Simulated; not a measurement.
**CH6FNSi2: vertical energies of changing the electron count**

What does it cost to change the electron count of CH6FNSi2? The task is vertical energies of changing the electron count, for CH6FNSi2.

All numbers are computed with the Python package of the program. Level of theory: CAM-B3LYP/def2-SVPD.

**1. The structure**

Bond lengths: F1–Si2 1.540 Å, Si2–N3 1.693 Å, N3–C4 1.471 Å, Si2–Si5 2.232 Å, C4–Si5 1.933 Å, Si2–H6 1.500 Å, N3–H7 1.080 Å, C4–H8 1.066 Å, C4–H9 1.162 Å, Si5–H10 1.483 Å, Si5–H11 1.472 Å. Angles (14 of 21 angles, heavy atoms first): F1–Si2–N3 106.2°, F1–Si2–Si5 115.9°, N3–Si2–Si5 80.5°, Si2–N3–C4 103.4°, N3–C4–Si5 97.1°, Si2–Si5–C4 72.9°, F1–Si2–H6 115.3°, N3–Si2–H6 110.1°, Si5–Si2–H6 121.5°, Si2–N3–H7 108.7°, C4–N3–H7 109.6°, N3–C4–H8 118.1°, N3–C4–H9 107.5°, Si5–C4–H8 114.5°.

The script holds or builds the structure itself.

**2. The script**

File ch6fnsi2.py:

```python
'''Vertical ionisation energy and electron affinity of CH6FNSi2.'''

import dft as az

BASIS_SET = 'def2-SVPD'
XC = 'cam_b3lyp'


def total_energy(molecule, charge=0, unpaired=0):
    calc = (
        molecule.calculation()
        .basis(gaussian=BASIS_SET)
        .functional(XC)
    )
    if charge:
        calc = calc.charge(charge)
    if unpaired:
        calc = calc.spin('collinear', total=unpaired)
    return calc.run(threads=1).report['free_energy_ev']

GEOMETRY = '''
F    -1.94090    1.45480    0.43700
Si   -0.42550    1.30350    0.20920
N     0.08680    0.06850    1.24730
C     0.05170   -1.13040    0.39530
Si    0.18610   -0.21940   -1.30370
H     0.38460    2.54360    0.44540
H     1.10440    0.26920    1.54810
H     0.79150   -1.88050    0.55460
H    -0.99510   -1.61850    0.52190
H     1.60860   -0.17960   -1.72120
H    -0.78690   -0.66820   -2.31330
'''


def main() -> None:
    mol = az.Crystal.molecule()
    for line in GEOMETRY.strip().splitlines():
        symbol, *xyz = line.split()
        mol = mol.atom(symbol, [float(v) for v in xyz])

    # delta-SCF style differences, no relaxation
    parent = total_energy(mol, 0, 0)
    cation = total_energy(mol, 1, 1)
    print(f'E(N)   = {parent:.5f} eV')
    print(f'E(N-1) = {cation:.5f} eV  (1 unpaired)')
    print(f'vertical ionisation energy {cation - parent:.3f} eV')
    anion = total_energy(mol, -1, 1)
    print(f'E(N+1) = {anion:.5f} eV  (1 unpaired)')
    print(f'vertical electron affinity {parent - anion:.3f} eV' + ('' if anion < parent else ' (unbound in this basis)'))
    print(f'fundamental gap IP - EA = {cation + anion - 2 * parent:.3f} eV')


if __name__ == '__main__':
    main()
```

**3. What the engine is handed**

The package turns the script's settings into the engine's input (first run):

```yaml
crystal:
  periodic: [false, false, false]
  atoms:
    - { symbol: F, position_ang: [-1.9409, 1.4548, 0.437] }
    - { symbol: Si, position_ang: [-0.4255, 1.3035, 0.2092] }
    - { symbol: "N", position_ang: [0.0868, 0.0685, 1.2473] }
    - { symbol: C, position_ang: [0.0517, -1.1304, 0.3953] }
    - { symbol: Si, position_ang: [0.1861, -0.2194, -1.3037] }
    - { symbol: H, position_ang: [0.3846, 2.5436, 0.4454] }
    - { symbol: H, position_ang: [1.1044, 0.2692, 1.5481] }
    - { symbol: H, position_ang: [0.7915, -1.8805, 0.5546] }
    - { symbol: H, position_ang: [-0.9951, -1.6185, 0.5219] }
    - { symbol: H, position_ang: [1.6086, -0.1796, -1.7212] }
    - { symbol: H, position_ang: [-0.7869, -0.6682, -2.3133] }
basis:
  gaussian:
    orbitals: def2-SVPD
hamiltonian:
  xc: cam_b3lyp
```

**4. Launch**

The run is started by

```
$ python ch6fnsi2.py
```

Log:

```text
E(N)   = -21087.12518 eV
E(N-1) = -21078.32390 eV  (1 unpaired)
vertical ionisation energy 8.801 eV
E(N+1) = -21085.64807 eV  (1 unpaired)
vertical electron affinity -1.477 eV (unbound in this basis)
fundamental gap IP - EA = 10.278 eV
```

Run time: 56 s. Hardware: 1 thread of Intel Xeon 6975P-C (Granite Rapids), shared host; peak memory 1 GiB.

**5. What changed from run to run**

The engine's inputs for the other runs:

Run 2, against run 1:

```diff
@@ -19,0 +20,4 @@
+magnetization:
+  spin_polarized: true
+  initial_magnetization: 1.0
+total_charge: 1.0
```

Run 3, against run 1:

```diff
@@ -19,0 +20,4 @@
+magnetization:
+  spin_polarized: true
+  initial_magnetization: 1.0
+total_charge: -1.0
```

**6. Run by run**

One row for each of the 3 runs:

| run | system | unpaired or total moment | energy (eV) | <S²> | SCF cycles | CPU time (s) |
| --- | --- | --- | --- | --- | --- | --- |
| 1 | CH6FNSi2 | not set | -21087.1252 | 0.00 | 17 | 3.9 |
| 2 | CH6FNSi2, charge +1 | 1 | -21078.3239 | 0.76 | 32 | 12 |
| 3 | CH6FNSi2, charge -1 | 1 | -21085.6481 | 0.75 | 55 | 39 |

Totals carry meaning only in balanced differences at one level of theory.

**7. Results**

| quantity | value |
| --- | --- |
| vertical ionisation energy | 8.801 eV |
| vertical electron affinity | -1.477 eV |
| runs compared | 3 |

What this shows: The ionisation energy is a difference of two total energies at the neutral geometry. The added electron isn't bound in this basis, so the negative affinity reflects the basis as much as the molecule. At this unrelaxed geometry removing an electron costs 8.80 eV and an added one is unbound in this basis (by 1.48 eV). Notes:
- The geometry is a force-field or estimated start, not a minimum of this method, and the basis set is short of its limit. All parts are taken at fixed geometry, without zero-point energy. At an unrelaxed start these energies can be a whole eV from those at the minimum, and a small affinity can change sign.
- A negative electron affinity means that the anion is unbound here; its size hangs on the basis and tends to about zero as the basis grows, and so does its part in any gap built on it.
